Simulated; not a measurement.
# Te2O3: the cost of one run

Method: DFT PBE, scalar-relativistic, plane waves, PAW, unless a step names another level.

1 further run of the same task is left out (it didn't finish). Runs told in other sessions of the task aren't counted.

## 1. Starting point

The structure is monoclinic, space group P2_1/m (No. 11). Conventional cell: a = 4.557 Å, b = 5.477 Å, c = 7.986 Å, α = 90.00°, β = 97.02°, γ = 90.00°. Te (site symmetry m) has 3 O at 1.86 to 1.98 Å in its first shell of neighbours. Te (site symmetry m) has 2 O at 1.99 Å in its first shell of neighbours. O (site symmetry 1) is surrounded by 2 Te at 1.98 to 1.99 Å. O (site symmetry m) is surrounded by 1 Te at 1.86 Å.

As a file:

```cif
data_structure
_symmetry_space_group_name_H-M 'P 1'
_symmetry_Int_Tables_number 1
_cell_length_a 4.5575
_cell_length_b 5.4770
_cell_length_c 7.9860
_cell_angle_alpha 90.000
_cell_angle_beta 97.017
_cell_angle_gamma 90.000
_cell_volume 197.85
loop_
_atom_site_label
_atom_site_type_symbol
_atom_site_fract_x
_atom_site_fract_y
_atom_site_fract_z
_atom_site_occupancy
Te1 Te 0.80484 0.25000 0.12106 1
Te2 Te 0.53733 0.75000 0.33842 1
Te3 Te 0.19516 0.75000 0.87894 1
Te4 Te 0.46267 0.25000 0.66158 1
O1 O 0.83836 0.49752 0.30251 1
O2 O 0.83836 0.00248 0.30251 1
O3 O 0.20303 0.25000 0.09232 1
O4 O 0.16164 0.99752 0.69749 1
O5 O 0.16164 0.50248 0.69749 1
O6 O 0.79697 0.75000 0.90768 1
```

It came out lowest of those finished among 46 distinct ends of the trial cells. At a tolerance of 0.02 Å it has space group P2_1/m (No. 11).

## 2. Static run: bands, density of states and charges

File input.yaml:

```yaml
crystal:
  lattice:
    - [4.5573476861, 0.0, 0.0318105654]
    - [0.0, 5.4770021757, 0.0]
    - [-1.0309064834, 0.0, 7.9192164713]
  atoms:
    - { symbol: Te, position: [0.804836853, 0.25, 0.1210642111] }
    - { symbol: Te, position: [0.5373315712, 0.75, 0.3384237627] }
    - { symbol: Te, position: [0.195163147, 0.75, 0.8789357889] }
    - { symbol: Te, position: [0.4626684288, 0.25, 0.6615762373] }
    - { symbol: O, position: [0.8383586651, 0.497515683, 0.302512655] }
    - { symbol: O, position: [0.8383586651, 0.002484317, 0.302512655] }
    - { symbol: O, position: [0.2030304357, 0.25, 0.092317529] }
    - { symbol: O, position: [0.1616413349, 0.997515683, 0.697487345] }
    - { symbol: O, position: [0.1616413349, 0.502484317, 0.697487345] }
    - { symbol: O, position: [0.7969695643, 0.75, 0.907682471] }
basis:
  ecutwfc: 420
kpoints:
  mp_grid: { grid: [8, 8, 6] }
  band_path:
    path:
      - [0.0, 0.0, 0.0]
      - [0.0, 0.5, 0.0]
      - [0.0, 0.5, 0.5]
      - [0.0, 0.0, 0.5]
      - [0.0, 0.0, 0.0]
      - [-0.5, 0.0, 0.5]
      - [-0.5, 0.5, 0.5]
      - [0.0, 0.5, 0.0]
      - [-0.5, 0.5, 0.0]
      - [-0.5, 0.0, 0.0]
      - [0.0, 0.0, 0.0]
    npoints: 14
hamiltonian:
  xc: pbe
scf:
  occupations: { method: gaussian, width: 0.02 }
  n_extra_bands: 25
output:
  forces: true
  stress: true
  eigenvalues: true
  populations: true
  dos: { projected: true, de: 0.02, nscf_kmesh: { grid: [12, 12, 9] } }
  bader: true
```

On the command line:

```sh
> dft run input.yaml --threads 1 --pin off --max-ram 2560MiB --backend cpu --events-out ev --progress --plain --runs-dir out
```

**Question.** How long does this run take on 1 thread of Arm Neoverse V2, shared host, and how much memory does it need?

About 8.7 min, with a peak of 1.9 GiB.
